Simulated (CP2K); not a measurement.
# C2H3ClSi (SMILES ClC1=C[SiH2]1) at PM6

What is the energy change on altering one bond length of C2H3ClSi at PM6? 

Program for the calculation: CP2K 2026.2.

2 further runs of the same task are left out: 2 set aside as unsound or not needed.

## (1) Starting point

C2H3ClSi: 7 atoms, total charge 0, spin state singlet. As SMILES, `ClC1=C[SiH2]1`. Geometry: relaxed at PBE0-D4/def2-TZVP.

Bond lengths: Cl1–C2 1.700 Å, C2–C3 1.327 Å, C2–Si4 1.804 Å, C3–Si4 1.819 Å, C3–H5 1.082 Å, Si4–H6 1.482 Å, Si4–H7 1.482 Å. Some angles: Cl1–C2–C3 135.8°, Cl1–C2–Si4 155.1°, C3–C2–Si4 69.2°, C2–C3–Si4 67.9°, C2–Si4–C3 43.0°, C2–C3–H5 137.0°, Si4–C3–H5 155.1°, C2–Si4–H6 121.6°, C2–Si4–H7 121.6°, C3–Si4–H6 121.6°.

## (2) The energy at PM6

Contents of run.inp:

```
&GLOBAL
  PROJECT run
  RUN_TYPE ENERGY
  PRINT_LEVEL MEDIUM
&END GLOBAL

&FORCE_EVAL
  METHOD QS
  &DFT
    # Quickstep
    &QS
      METHOD PM6
      EPS_DEFAULT 1.0E-10
      &SE
        &COULOMB
          CUTOFF [angstrom] 50
          RC_RANGE [angstrom] 0
        &END COULOMB
        &EXCHANGE
          CUTOFF [angstrom] 50
          RC_RANGE [angstrom] 0
        &END EXCHANGE
      &END SE
    &END QS
    # isolated system
    &POISSON
      PERIODIC NONE
      POISSON_SOLVER ANALYTIC
    &END POISSON
    &SCF
      SCF_GUESS ATOMIC
      EPS_SCF 1.0E-07
      MAX_SCF 50
      &OT
        MINIMIZER DIIS
        PRECONDITIONER FULL_ALL
      &END OT
      &OUTER_SCF
        EPS_SCF 1.0E-07
        MAX_SCF 10
      &END OUTER_SCF
    &END SCF
    # extra output
    &PRINT
      &MOMENTS
        PERIODIC F
        REFERENCE COM
        MAX_MOMENT 1
      &END MOMENTS
      &MO_CUBES
        NLUMO 3
        NHOMO -1
        WRITE_CUBE F
      &END MO_CUBES
      &HIRSHFELD OFF
      &END HIRSHFELD
    &END PRINT
  &END DFT
  &SUBSYS
    &CELL
      ABC 14.9 16.3 14.8
      PERIODIC NONE
    &END CELL
    &COORD
      SCALED T
      Cl   0.40279530   0.36795706   0.55810811
      C    0.45723826   0.45834969   0.54133108
      C    0.53742617   0.48840491   0.56183784
      Si   0.46878859   0.56212270   0.50064865
      H    0.59720470   0.46731288   0.59622297
      H    0.42503691   0.63204294   0.54711486
      H    0.48447315   0.58019632   0.40377703
    &END COORD
  &END SUBSYS
&END FORCE_EVAL
```

Command:

```
$ OMP_NUM_THREADS=1 cp2k.psmp -i run.inp > run.out 2>&1
```

Log:

```text
CP2K| version string:                                       CP2K version 2026.2
[...]
 GLOBAL| Method name                                                        CP2K
[...]
 GLOBAL| Run type                                                         ENERGY
[...]
                             - Atoms:                                          7
[...]
                             - Spherical basis functions:                     29
[...]
 Number of electrons:                                                         22
[...]
     1 OT DIIS     0.15E+00    0.0     0.30886893       -18.2537733851 -1.83E+01
[...]
    10 OT DIIS     0.15E+00    0.0     0.00000007       -22.4629054324 -5.10E-12
  *** SCF run converged in    10 steps ***
  Core-core repulsion energy [eV]:                           1059.18180057757013
  Core Hamiltonian energy [eV]:                              -960.33395092334035
  Two-electron integral energy [eV]:                        -1420.18918381589378
  Electronic energy [eV]:                                   -1670.42854283128736
  Total energy [eV]:                                         -611.24674225371712
  Atomic reference energy [eV]:                               613.03808918130130
  Heat of formation [kcal/mol]:                                41.30944478002024
[...]
 SE_DIPOLE| Moment [Debye]         -0.46327060      -2.44938318       0.78234264
 SE_DIPOLE| Derivative [a.u.]       0.00000000       0.00000000       0.00000000
 *** WARNING in qs_scf_post_se.F:140 :: Printing of MO cube files not ***
 *** implemented for Semi-Empirical method.                           ***
 ENERGY| Total FORCE_EVAL ( QS ) energy [hartree]            -22.462905432369020
[...]
```

Wall time 0.56 s (1 thread of Arm Neoverse V2, shared host).

## (3) The distorted shape at the same level

Contents of qs.inp:

```
&GLOBAL
   PROJECT qs
   RUN_TYPE ENERGY
   PRINT_LEVEL MEDIUM
&END

&FORCE_EVAL
   METHOD Quickstep
   &DFT
      CHARGE 0
      MULTIPLICITY 1
      &QS
         METHOD PM6
         EPS_DEFAULT 1.0E-10
         &SE
            &COULOMB
               CUTOFF [angstrom] 50
               RC_RANGE [angstrom] 0
            &END
            &EXCHANGE
               CUTOFF [angstrom] 50
               RC_RANGE [angstrom] 0
            &END
         &END
      &END
      &POISSON
         PERIODIC NONE
         POISSON_SOLVER ANALYTIC
      &END
      &SCF
         SCF_GUESS ATOMIC
         EPS_SCF 1.0E-07
         MAX_SCF 50
         &OT ON
            MINIMIZER DIIS
            PRECONDITIONER FULL_ALL
         &END
         &OUTER_SCF
            EPS_SCF 1.0E-07
            MAX_SCF 10
         &END
      &END
      &PRINT
         &MOMENTS
            PERIODIC F
            REFERENCE COM
            MAX_MOMENT 1
         &END
         &MO_CUBES
            NLUMO 3
            NHOMO -1
            WRITE_CUBE F
         &END
         &HIRSHFELD OFF
         &END
      &END
   &END
   &SUBSYS
      &CELL
         ABC [angstrom] 15.6 16.3 15.3
         PERIODIC NONE
      &END
      &COORD
         SCALED T
         Cl   0.38431949   0.36795706   0.54290510
         C    0.43631949   0.45834969   0.52667634
         C    0.51290923   0.48840491   0.54651294
         Si   0.44735154   0.56212270   0.48732340
         H    0.61568051   0.45043994   0.60638248
         H    0.40556308   0.63204294   0.53227111
         H    0.46233231   0.58019632   0.39361752
      &END
   &END
&END
```

Command:

```
$ OMP_NUM_THREADS=1 cp2k.psmp -i qs.inp -o qs.out
```

Log:

```text
CP2K| version string:                                       CP2K version 2026.2
[...]
 GLOBAL| Method name                                                        CP2K
[...]
 GLOBAL| Run type                                                         ENERGY
[...]
                             - Atoms:                                          7
[...]
                             - Spherical basis functions:                     29
[...]
 Number of electrons:                                                         22
[...]
     1 OT DIIS     0.15E+00    0.0     0.30060476       -18.5170029453 -1.85E+01
[...]
    12 OT DIIS     0.15E+00    0.0     0.00000004       -22.3001564347 -1.95E-12
  *** SCF run converged in    12 steps ***
  Core-core repulsion energy [eV]:                           1028.24262684766586
  Core Hamiltonian energy [eV]:                              -953.85256415728463
  Two-electron integral energy [eV]:                        -1362.41635899055609
  Electronic energy [eV]:                                   -1635.06074365256268
  Total energy [eV]:                                         -606.81811680489682
  Atomic reference energy [eV]:                               613.03808918130130
  Heat of formation [kcal/mol]:                               143.43598186357056
[...]
 SE_DIPOLE| Moment [Debye]         -1.53046447      -2.11793573       0.20473570
 SE_DIPOLE| Derivative [a.u.]       0.00000000       0.00000000       0.00000000
 *** WARNING in qs_scf_post_se.F:140 :: Printing of MO cube files not ***
 *** implemented for Semi-Empirical method.                           ***
 ENERGY| Total FORCE_EVAL ( QS ) energy [hartree]            -22.300156434664032
[...]
```

It took 0.56 s on 1 thread of Arm Neoverse V2, shared host.

## (4) Results

Level: PM6.

| quantity | value |
| --- | --- |
| first shape: total energy | -22.46291 Eh |
| first shape: dipole moment | 2.61 D |
| first shape: heat of formation | 41.3 kcal/mol |
| distorted shape: total energy | -22.30016 Eh |
| distorted shape: dipole moment | 2.62 D |
| distorted shape: heat of formation | 143.4 kcal/mol |
| energy change with the C3–H5 bond stretched from 1.082 to 1.947 Å | 4.429 eV |

What this shows: One bond (distorted shape) is far stretched, which a spin-restricted single reference describes badly. With the C3–H5 bond stretched from 1.082 to 1.947 Å the energy rises by 4.43 eV (427 kJ/mol). The first shape isn't relaxed at this level, so the change isn't measured from a minimum. A restricted reference can't describe the breaking bond well at this length.
